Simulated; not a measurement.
# 3 CH3OH + 4 HCOOH in a periodic box: molecular dynamics

Purpose: to see how the packed molecules move, order and perhaps react. The start is relaxed first. Runs: 300 steps of 0.5 fs under a Langevin thermostat at 250 K; 200 steps of 0.75 fs under a Nosé-Hoover thermostat at 250 K. The molecules were packed at random to 1.141 g/cm³.

All numbers below are computed with an electronic-structure code (DFT PBE+D3(BJ), plane waves, PAW, scalar-relativistic, no spin polarisation).

## Step 1: The starting structure

The cell holds 38 atoms (C7H20O11): a = 7.415 Å, b = 7.415 Å, c = 7.415 Å, α = 90.00°, β = 90.00°, γ = 90.00°.

The coordinates stand in the first input below.

## Step 2: Preparing the start

Contents of input.yaml:

```yaml
crystal:
  lattice:
    - [7.415041, 0.0, 0.0]
    - [0.0, 7.415041, 0.0]
    - [0.0, 0.0, 7.415041]
  atoms:
    - { symbol: C, position: [0.4420715, 0.4760302, 0.9548196] }
    - { symbol: O, position: [0.3561059, 0.3078926, 0.988951] }
    - { symbol: H, position: [0.5458013, 0.4495701, 0.8541701] }
    - { symbol: H, position: [0.2631128, 0.3289946, 1.0785034] }
    - { symbol: H, position: [0.3485085, 0.5768594, 0.9004521] }
    - { symbol: H, position: [0.5069218, 0.5314316, 1.0756563] }
    - { symbol: C, position: [0.2427353, 0.390337, 0.4505875] }
    - { symbol: O, position: [0.4036843, 0.2996519, 0.5025196] }
    - { symbol: H, position: [0.1456736, 0.2855236, 0.4161852] }
    - { symbol: H, position: [0.491809, 0.3911695, 0.5336838] }
    - { symbol: H, position: [0.1865837, 0.4721873, 0.5602411] }
    - { symbol: H, position: [0.2626792, 0.4765987, 0.3321074] }
    - { symbol: C, position: [0.995674, 0.6767149, 0.7925313] }
    - { symbol: O, position: [0.9671848, 0.8388013, 0.6938316] }
    - { symbol: H, position: [1.1392789, 0.6472006, 0.7826884] }
    - { symbol: H, position: [0.8396915, 0.8671573, 0.7011832] }
    - { symbol: H, position: [0.9603716, 0.6911125, 0.9354398] }
    - { symbol: H, position: [0.9203067, 0.5626641, 0.7360639] }
    - { symbol: O, position: [0.3287028, 1.0416304, 0.781316] }
    - { symbol: C, position: [0.467876, 0.9566828, 0.7001651] }
    - { symbol: O, position: [0.4766317, 0.795758, 0.6725701] }
    - { symbol: H, position: [0.240845, 0.9474806, 0.8111839] }
    - { symbol: H, position: [0.5712071, 1.0557928, 0.663357] }
    - { symbol: O, position: [0.551146, -0.0281254, 0.0382337] }
    - { symbol: C, position: [0.674706, 0.0489966, 0.1475766] }
    - { symbol: O, position: [0.8106695, -0.0237808, 0.201912] }
    - { symbol: H, position: [0.5949039, -0.1505463, 0.014283] }
    - { symbol: H, position: [0.6328169, 0.1871794, 0.1792903] }
    - { symbol: O, position: [0.8178715, 0.3896709, 0.3034336] }
    - { symbol: C, position: [0.8589077, 0.4161246, 0.1279714] }
    - { symbol: O, position: [0.9484972, 0.314848, 0.0360381] }
    - { symbol: H, position: [0.874609, 0.2751943, 0.3373635] }
    - { symbol: H, position: [0.798677, 0.5430733, 0.0820233] }
    - { symbol: O, position: [0.1424695, 1.0289523, 0.1257332] }
    - { symbol: C, position: [0.2376342, 0.8811934, 0.1735007] }
    - { symbol: O, position: [0.1980163, 0.7273052, 0.1349803] }
    - { symbol: H, position: [0.0390765, 0.9848914, 0.056136] }
    - { symbol: H, position: [0.3558301, 0.9222137, 0.2522535] }
basis:
  ecutwfc: 420.0
kpoints:
  mp_grid: { grid: [1, 1, 1] }
hamiltonian:
  xc: pbe
  dispersion: d3bj
scf:
  occupations: { method: fermi_dirac, width: 0.05 }
  lower_state_search: "off"
relax:
  f_tol: 0.3
  max_steps: 15
  adjacent_minimum: "off"
```

Run with:

```console
$ dft run input.yaml --threads 1 --pin off --max-ram 3072MiB --backend cpu --events-out ev --progress --plain --runs-dir out
```

The log of the run:

```text
Warning: RAYON_NUM_THREADS=1 ignored (pool sized by the plan → 1); use --threads N
Engine: dft, aarch64-unknown-linux-gnu
Pseudopotentials: kind: paw
Pseudopotential: C, paw, valence charge 4, recommended cutoff 420 eV (normal), C.paw
Pseudopotential: O, paw, valence charge 6, recommended cutoff 420 eV (normal), O.paw
Pseudopotential: H, paw, valence charge 1, recommended cutoff 420 eV (normal), H.paw
Functional definition: PBE
  parameter kappa = 0.804
  parameter beta = 0.06672455060314922
  exchange = pbe_x(kappa = kappa, mu = beta*pi^2/3)
  correlation = pbe_c(beta = beta)
Crystal: 38 atoms, lattice volume = 407.700 Å³
Basis set: ecut = 420 eV, 8025 PW (Γ), exchange–correlation on 100×100×100 points (8 copies of the dense FFT grid, shifted against one another)
Bands: 95, of which v1, the nominal top of the filled ones, is band 57 counted from 1 (56 counted from 0)
Symmetry: 1 space group operations
Space group: P1 (ITA 1), of the structure as read, at distance tolerance 7.4e-5 Å
k-points: 1
Non-local potential: C, projectors of the file, l = 0: 2, l = 1: 2, l = 2: 1
Non-local potential: O, projectors of the file, l = 0: 2, l = 1: 2, l = 2: 1
Non-local potential: H, projectors of the file, l = 0: 2, l = 1: 1
PAW form: soft (Blöchl's): semilocal exchange-correlation on the pseudo side does not see the compensation charge
PAW one-centre angular grid: C, 110 points (default); XC on 64 Gauss nodes
PAW one-centre angular grid: O, 110 points (default); XC on 64 Gauss nodes
PAW one-centre angular grid: H, 110 points (default); XC on 64 Gauss nodes
Initial density: superposition of atomic densities (neutral atoms: chi_scale 0, normalization atom), corrected by the library's trained network
Initial wavefunctions: pseudopotential atomic-orbital guess
Functional: x = pbe(κ = 0.804, μ = 0.2195149727645171), c = pbe(β = 0.06672455060314922)
SCF iter   1: F=—  HF=-8313.208908 eV  |F-HF|=—  |Δ(HF+E_count)|=         —  Δρ=5.38e-3  dr2=1.63e-1  ethr=1.77e-3  ⟨swp⟩=6.0  Hψ=433  notcnv=0  defer=5
preconditioner: auto → Resta (q_TF=auto, 2.206 Å⁻¹)  ε∞=2.4  [insulator: Δε(μ)=4.320 eV  Ē_g=16.850 eV  σ=0.050 eV  W_gap=1.00  n_scr=80 (ndim 8)  ℏωp=19.6 eV  f_vac=0.255  D(μ)=0.00/eV (n_scr^D=0)  ε∞_Penn≈2.4]
SCF iter   2: F=—  HF=-8313.162646 eV  |F-HF|=—  |Δ(HF+E_count)|=   4.63e-2  Δρ=2.92e-3  dr2=3.70e-2  ethr=1.43e-4  ⟨swp⟩=3.0  Hψ=173  notcnv=0  defer=32
SCF iter   3: F=—  HF=-8313.154017 eV  |F-HF|=—  |Δ(HF+E_count)|=   8.63e-3  Δρ=1.42e-3  dr2=1.30e-2  ethr=3.25e-5  ⟨swp⟩=2.0  Hψ=125  notcnv=0  defer=32
SCF iter   4: F=—  HF=-8313.150670 eV  |F-HF|=—  |Δ(HF+E_count)|=   3.35e-3  Δρ=6.75e-4  dr2=2.09e-3  ethr=1.14e-5  ⟨swp⟩=2.0  Hψ=125  notcnv=0  defer=32
SCF iter   5: F=—  HF=-8313.150303 eV  |F-HF|=—  |Δ(HF+E_count)|=   3.67e-4  Δρ=3.07e-4  dr2=3.53e-4  ethr=1.83e-6  ⟨swp⟩=2.0  Hψ=151  notcnv=0  defer=32
SCF iter   6: F=-8313.150266 eV  HF=-8313.150265 eV  |F-HF|=1.21e-6  |Δ(HF+E_count)|=   3.80e-5  Δρ=8.22e-5  dr2=2.87e-5  ethr=8.77e-8  ⟨swp⟩=3.0  Hψ=342  notcnv=0
SCF 1 converged in 6 iterations: F = -8313.150266 eV  dr2 = 2.87e-5
relax step   1: F+E_penalty+E_count = -8313.15026627 eV  Δ(F+E_penalty+E_count) = +0.000e0 eV  max|allowed force component| = 1.287e0 eV/Å  Δτ_max = 0.0000 Å  (6 SCF iters, dr2 threshold 1.00e-4 eV, accepted)
[... from here on, the SCF cycles and remarks between the steps are left out, and one step in 2 is shown ...]
relax step   2: F+E_penalty+E_count = -8313.76811642 eV  Δ(F+E_penalty+E_count) = -6.179e-1 eV  max|allowed force component| = 7.395e-1 eV/Å  Δτ_max = 0.1965 Å  (6 SCF iters, dr2 threshold 1.00e-4 eV, accepted)
relax step   4: F+E_penalty+E_count = -8314.50211434 eV  Δ(F+E_penalty+E_count) = -3.240e-1 eV  max|allowed force component| = 1.043e0 eV/Å  Δτ_max = 0.1928 Å  (7 SCF iters, dr2 threshold 1.00e-4 eV, accepted)
relax step   6: F+E_penalty+E_count = -8314.93168634 eV  Δ(F+E_penalty+E_count) = -1.836e-1 eV  max|allowed force component| = 5.314e-1 eV/Å  Δτ_max = 0.1949 Å  (6 SCF iters, dr2 threshold 1.00e-4 eV, accepted)
relax step   8: F+E_penalty+E_count = -8315.18341898 eV  Δ(F+E_penalty+E_count) = -1.215e-1 eV  max|allowed force component| = 3.623e-1 eV/Å  Δτ_max = 0.1940 Å  (6 SCF iters, dr2 threshold 1.00e-4 eV, accepted)
relax step  10: F+E_penalty+E_count = -8315.35631500 eV  Δ(F+E_penalty+E_count) = -8.125e-2 eV  max|allowed force component| = 6.993e-1 eV/Å  Δτ_max = 0.1936 Å  (10 SCF iters, accepted)
relax step  12: F+E_penalty+E_count = -8315.46983740 eV  Δ(F+E_penalty+E_count) = -5.646e-2 eV  max|allowed force component| = 7.373e-1 eV/Å  Δτ_max = 0.1913 Å  (6 SCF iters, dr2 threshold 1.00e-4 eV, accepted)
relax step  14: F+E_penalty+E_count = -8315.61537982 eV  Δ(F+E_penalty+E_count) = -7.487e-2 eV  max|allowed force component| = 8.038e-1 eV/Å  Δτ_max = 0.1919 Å  (7 SCF iters, dr2 threshold 1.00e-4 eV, accepted)
relax step  15: F+E_penalty+E_count = -8315.71498854 eV  Δ(F+E_penalty+E_count) = -9.961e-2 eV  max|allowed force component| = 7.809e-1 eV/Å  Δτ_max = 0.1943 Å  (10 SCF iters, accepted)
Step failed. What follows is not a result of the run: it is the report of the last solve that finished, which converged after 10 SCF iterations.
Free energy (F): -8315.714989 eV
Harris-Foulkes:  -8315.714989 eV  (|F-HF|=7.13e-9)
Internal energy: -8315.714989 eV  (E = F + TS)
E sigma→0 (E₀):  -8315.714989 eV
[...]
Fermi energy:    0.907567 eV
--- Per-component energies (eV) ---
  E_band       = -1023.605874
  E_kinetic    = 2822.217700
  E_local      = -8878.950629  (includes V_loc(G=0)·N_el)
  E_nonlocal   = 753.768943
  E_hartree    = 3199.940801
  E_xc         = -1313.117538
  E_vxc        = -1663.650385  (∫ρ·V_xc dr)
  E_paw        = -2447.471725  (= ΣΔE_a)
  E_vpaw       = -456.874661  (= ΣTr[D̂ρ^β])
  E_aug_tail   = 0.001232  (compensation charges beyond the density's cutoff)
  E_ewald      = -2450.395918
  E_disp       = -1.707854  (pairwise vdW)
  E_smearing   = -0.000000  (= −TS)
  E_closure    = 0.000000  (closes the sum)
  Σ components = -8315.714989   (vs F -8315.714989, Δ=0.00e0)
--- Forces (eV/Å), atoms counted from 1 ---
  atom   1  C      0.01301336    -0.03389579     0.13036021
  atom   2  O     -0.04439675     0.17220649    -0.00616353
  atom   3  H     -0.16577233     0.03193697     0.05816251
  atom   4  H      0.22752893    -0.02228695    -0.01993420
  atom   5  H     -0.00470542    -0.03629557    -0.01703462
  atom   6  H     -0.01951226    -0.11299622    -0.13592449
  atom   7  C      0.31384844     0.34295166     0.05246841
  atom   8  O     -0.55557004    -0.04190303     0.28574868
  atom   9  H     -0.01829146     0.02828883     0.03294132
  atom  10  H     -0.05994536     0.04972974    -0.03263000
  atom  11  H      0.02063265     0.04170635    -0.44182407
  atom  12  H      0.27966267    -0.40130576     0.11886844
  atom  13  C     -0.12183042     0.25006433     0.02235461
  atom  14  O     -0.42528641    -0.30916058     0.20395312
  atom  15  H     -0.06710644     0.04142113     0.00542517
  atom  16  H      0.23566307     0.04702786     0.02044233
  atom  17  H      0.24836714    -0.19166866    -0.33285038
  atom  18  H      0.15567780     0.23682529     0.03504342
  atom  19  O     -0.01963989     0.00717985     0.05607526
  atom  20  C      0.00856563    -0.00688311    -0.05119896
  atom  21  O     -0.02155987     0.02722291     0.03730777
  atom  22  H     -0.01447019    -0.02114323    -0.04833945
  atom  23  H     -0.00161550    -0.03835893    -0.00342830
  atom  24  O      0.04993561     0.00924048     0.20451645
  atom  25  C      0.07750101    -0.02214623    -0.20762418
  atom  26  O     -0.13149468     0.01203107     0.00412316
  atom  27  H      0.05556449     0.09632807     0.02923510
  atom  28  H      0.04260514    -0.08937320     0.04607793
  atom  29  O      0.16721613     0.02366295    -0.51694893
  atom  30  C      0.22294110    -0.09244196     0.20926914
  atom  31  O     -0.16824056     0.21372502     0.33391078
  atom  32  H     -0.07885785    -0.03302591     0.05441504
  atom  33  H     -0.08282625    -0.16011865    -0.11138935
  atom  34  O     -0.22172520    -0.78089733    -0.25607992
  atom  35  C     -0.23762719     0.16424747    -0.31927296
  atom  36  O      0.65458605     0.46610689     0.72249267
  atom  37  H      0.01342732    -0.00370114     0.06045885
  atom  38  H     -0.32628577     0.13565584    -0.22299821
  max |Σ_I F_I| component: 4.30e-5 eV/Å
End of that report.
Error: geometry relaxation did not converge after 15 steps: max|allowed force component| = 7.81e-1 eV/Å (threshold 3.0e-1). Raise `relax.max_steps` over both its present limit and 15, loosen `relax.f_tol`, or start from a geometry closer to equilibrium. Where this run's directory can be resumed (`checkpoint.write`), a resume goes on for up to `relax.max_steps` more
```

Wall time 54 s (1 thread of Arm Neoverse V1, shared host); peak memory 0.41 GiB.

Relaxation path:

| step | energy from step 1 (eV/cell) | largest force component (eV/Å) |
| --- | --- | --- |
| 1 | 0.0000 | 1.2871 |
| 2 | -0.6178 | 0.7395 |
| 3 | -1.0279 | 0.9155 |
| 4 | -1.3518 | 1.0433 |
| 5 | -1.5978 | 0.7049 |
| 6 | -1.7814 | 0.5314 |
| 7 | -1.9116 | 0.5346 |
| 8 | -2.0332 | 0.3623 |
| 9 | -2.1248 | 0.3074 |
| 10 | -2.2060 | 0.6993 |
| 11 | -2.2631 | 0.7834 |
| 12 | -2.3196 | 0.7373 |
| 13 | -2.3902 | 0.8145 |
| 14 | -2.4651 | 0.8038 |
| 15 | -2.5647 | 0.7809 |

Step 1 is the start. After 15 steps the program gave up without meeting its thresholds.

The atom that moved most is H33, by 1.61 Å.

## Step 3: Run 1

300 steps of 0.5 fs under a Langevin thermostat at 250 K, from the relaxed start.

Contents of input.yaml:

```yaml
crystal:
  lattice:
    - [7.415041, 0.0, 0.0]
    - [0.0, 7.415041, 0.0]
    - [0.0, 0.0, 7.415041]
  atoms:
    - { symbol: C, position: [0.48414877, 0.48477038, 0.96382164] }
    - { symbol: O, position: [0.38215135, 0.32153391, 0.97365807] }
    - { symbol: H, position: [0.62195292, 0.44658661, 0.9221638] }
    - { symbol: H, position: [0.25588611, 0.35087341, 1.00031088] }
    - { symbol: H, position: [0.43003919, 0.57999283, 0.86328247] }
    - { symbol: H, position: [0.49157401, 0.5531346, 1.09639227] }
    - { symbol: C, position: [0.2976366, 0.41084436, 0.49364534] }
    - { symbol: O, position: [0.47736741, 0.42207795, 0.41697012] }
    - { symbol: H, position: [0.23644122, 0.28958532, 0.43642724] }
    - { symbol: H, position: [0.53473125, 0.52567359, 0.47339241] }
    - { symbol: H, position: [0.30153173, 0.39607397, 0.64319849] }
    - { symbol: H, position: [0.215075, 0.53194446, 0.45862438] }
    - { symbol: C, position: [0.90852756, 0.65212459, 0.70811139] }
    - { symbol: O, position: [0.97276003, 0.77427426, 0.56883811] }
    - { symbol: H, position: [1.02846862, 0.59378202, 0.77166891] }
    - { symbol: H, position: [0.86742609, 0.83177704, 0.51341498] }
    - { symbol: H, position: [0.82979513, 0.72646129, 0.81184322] }
    - { symbol: H, position: [0.82592522, 0.54255674, 0.6502224] }
    - { symbol: O, position: [0.24125563, 0.98896187, 0.68238736] }
    - { symbol: C, position: [0.4116861, 0.94798482, 0.6498552] }
    - { symbol: O, position: [0.46780609, 0.81366789, 0.571722] }
    - { symbol: H, position: [0.15259365, 0.89801426, 0.63382687] }
    - { symbol: H, position: [0.50059172, 1.055224, 0.70352867] }
    - { symbol: O, position: [0.61965449, -0.08688012, 0.07636208] }
    - { symbol: C, position: [0.64200532, 0.0370509, 0.20499265] }
    - { symbol: O, position: [0.7620853, 0.02895469, 0.31890165] }
    - { symbol: H, position: [0.71747722, -0.17586046, 0.08814236] }
    - { symbol: H, position: [0.54291385, 0.14784571, 0.19154669] }
    - { symbol: O, position: [0.86168516, 0.36762792, 0.37587063] }
    - { symbol: C, position: [0.94236169, 0.41758029, 0.22409781] }
    - { symbol: O, position: [0.99539412, 0.31602918, 0.10263958] }
    - { symbol: H, position: [0.83081992, 0.23501816, 0.37032033] }
    - { symbol: H, position: [0.96463274, 0.56522487, 0.21926643] }
    - { symbol: O, position: [0.1995584, 1.03883912, 0.22932054] }
    - { symbol: C, position: [0.17667292, 0.862458, 0.19392633] }
    - { symbol: O, position: [0.06103101, 0.79746647, 0.09367854] }
    - { symbol: H, position: [0.1074504, 1.11241658, 0.16353133] }
    - { symbol: H, position: [0.28017437, 0.78274093, 0.26903342] }
basis:
  ecutwfc: 420.0
kpoints:
  mp_grid: { grid: [1, 1, 1] }
hamiltonian:
  xc: pbe
  dispersion: d3bj
scf:
  occupations: { method: fermi_dirac, width: 0.05 }
  lower_state_search: "off"
md:
  timestep: 0.5
  n_steps: 300
  ensemble: nvt_langevin
  temperature: 250.0
  initial_velocities: maxwell_boltzmann
  seed: 690840
  friction: 0.02
```

Run with:

```console
$ dft run input.yaml --threads 1 --pin off --max-ram 3072MiB --backend cpu --events-out ev --progress --plain --runs-dir out
```

The log of the run, cut to the lines that bear on the results:

```text
Warning: md: disabling space-group detection — thermal motion breaks the input geometry's symmetry, so no spatial operation reduces the k-mesh or symmetrises the density; time reversal is kept, so that k and −k are solved as one point where they differ and the mesh holds both, and exact [...]
Warning: RAYON_NUM_THREADS=1 ignored (pool sized by the plan → 1); use --threads N
[...]
[... 3 set-up lines as earlier in the session ...]
[...]
Bands: 95, of which v1, the nominal top of the filled ones, is band 57 counted from 1 (56 counted from 0)
[... 1 set-up line as earlier in the session ...]
k-points: 1
[...]
SCF iter   1: F=—  HF=-8315.776002 eV  |F-HF|=—  |Δ(HF+E_count)|=         —  Δρ=5.03e-3  dr2=1.53e-1  ethr=1.77e-3  ⟨swp⟩=6.0  Hψ=434  notcnv=0  defer=5
[...]
md step     0: t =     0.00 fs  T =   243.4 K  F+E_penalty+E_count = -8315.71498859 eV  E_kin = 1.195655 eV  (10 SCF iters)
[...]
md step     4: t =     2.00 fs  T =   166.5 K  F+E_penalty+E_count = -8315.42922128 eV  E_kin = 0.817929 eV  (8 SCF iters)
md step     5: t =     2.50 fs  T =   158.4 K  F+E_penalty+E_count = -8315.35450892 eV  E_kin = 0.778252 eV  (6 SCF iters)
```

## Step 4: The output, continued: dynamics from the start

Output, continued, cut to the lines that bear on the results:

```text
md step     6: t =     3.00 fs  T =   154.9 K  F+E_penalty+E_count = -8315.30961833 eV  E_kin = 0.760810 eV  (6 SCF iters)
[...]
md step    23: t =    11.50 fs  T =   178.2 K  F+E_penalty+E_count = -8315.25013920 eV  E_kin = 0.875513 eV  (6 SCF iters)
[...]
md step    40: t =    20.00 fs  T =   170.8 K  F+E_penalty+E_count = -8315.15430985 eV  E_kin = 0.838808 eV  (8 SCF iters)
[...]
  atom   3  H      0.30635436     0.33077353    -0.42240160
  atom   4  H     -0.31321986    -0.69002406     0.08087221
  atom   5  H      0.06869037    -0.32009295    -0.45789193
  atom   6  H      0.37473473    -0.38452582    -0.11389600
  atom   7  C     -1.68278991     0.84848695    -1.69451300
  atom   8  O      0.27761773     0.85726612    -0.19722804
[...]
--- MD trajectory: 300 steps, t = 0.0 → 150.0 fs ---
  final state: T = 260.5 K   F+E_penalty+E_count = -8314.89030685 eV   E_kin = 1.279421 eV
```

Run time: 13 min. Hardware: 1 thread of Arm Neoverse V1, shared host; peak memory 0.43 GiB.

## Step 5: Frames and traces

One step in 22; energies are changes from step 0; msd is the mean square displacement from the start, the centre of mass held:

| time (fs) | T (K) | potential energy change (meV/atom) | msd H (Å²) | msd O (Å²) | msd C (Å²) |
| --- | --- | --- | --- | --- | --- |
| 0.0 | 243 | 0.0 | 0.000 | 0.000 | 0.000 |
| 11.0 | 177 | 11.7 | 0.009 | 0.004 | 0.002 |
| 22.0 | 198 | 11.7 | 0.012 | 0.010 | 0.005 |
| 33.0 | 223 | 12.3 | 0.027 | 0.018 | 0.014 |
| 44.0 | 206 | 24.6 | 0.047 | 0.026 | 0.027 |
| 55.0 | 242 | 22.6 | 0.095 | 0.035 | 0.040 |
| 66.0 | 253 | 22.3 | 0.138 | 0.050 | 0.050 |
| 77.0 | 274 | 20.3 | 0.155 | 0.069 | 0.054 |
| 88.0 | 268 | 20.6 | 0.206 | 0.089 | 0.057 |
| 99.0 | 260 | 21.1 | 0.254 | 0.112 | 0.068 |
| 110.0 | 247 | 20.4 | 0.298 | 0.117 | 0.076 |
| 121.0 | 271 | 18.9 | 0.329 | 0.116 | 0.071 |
| 132.0 | 241 | 20.7 | 0.380 | 0.106 | 0.082 |
| 143.0 | 245 | 23.6 | 0.418 | 0.095 | 0.096 |
| 150.0 | 260 | 21.7 | 0.468 | 0.092 | 0.102 |

time (fs), T (K) and a bar:
```
      0.0        243 ####################
      6.5        146 
     13.0        160 ###
     19.5        174 ######
     26.0        155 ##
     32.5        208 #############
     39.0        211 #############
     45.5        236 ##################
     52.0        273 ##########################
     58.5        270 #########################
     65.0        274 ##########################
     71.5        243 ####################
     78.5        294 ##############################
     85.0        266 ########################
     91.5        288 #############################
     98.0        253 ######################
    104.5        225 ################
    111.0        238 ###################
    117.5        259 #######################
    124.0        266 ########################
    130.5        257 #######################
    137.0        273 ##########################
    143.5        250 #####################
    150.0        260 #######################
```

Pair distribution over the second half of the run:

| r (Å) | g H–H | g O–H | g C–H |
| --- | --- | --- | --- |
| 0.68 | 0.00 | 0.00 | 0.00 |
| 0.84 | 0.00 | 0.43 | 0.00 |
| 1.00 | 0.00 | 5.69 | 6.04 |
| 1.16 | 0.00 | 0.34 | 9.54 |
| 1.32 | 0.00 | 0.13 | 0.01 |
| 1.48 | 0.00 | 0.43 | 0.00 |
| 1.64 | 0.50 | 0.81 | 0.00 |
| 1.80 | 2.28 | 0.11 | 0.50 |
| 1.96 | 0.44 | 1.67 | 1.82 |
| 2.12 | 0.45 | 2.37 | 0.35 |
| 2.28 | 0.91 | 0.67 | 0.20 |
| 2.44 | 1.09 | 0.91 | 0.31 |
| 2.60 | 0.90 | 0.65 | 0.47 |
| 2.76 | 1.11 | 0.73 | 0.71 |
| 2.92 | 1.40 | 0.62 | 0.61 |
| 3.08 | 0.93 | 0.91 | 0.72 |
| 3.24 | 1.22 | 0.88 | 0.80 |
| 3.40 | 1.10 | 0.95 | 1.21 |
| 3.56 | 1.11 | 0.85 | 1.24 |

First peaks of g(r) (not always the tallest), and, where a minimum follows, the mean number of second-named atoms round a first-named one up to the next minimum:

| pair | peak (Å) | height | minimum (Å) | neighbours |
| --- | --- | --- | --- | --- |
| H–H | 1.80 | 2.3 | 2.04 | 1.0 |
| O–H | 1.00 | 5.7 | 1.24 | 0.6 |
| C–H | 1.08 | 13.4 | 1.40 | 1.9 |

(Continued in part 2 of 3.)
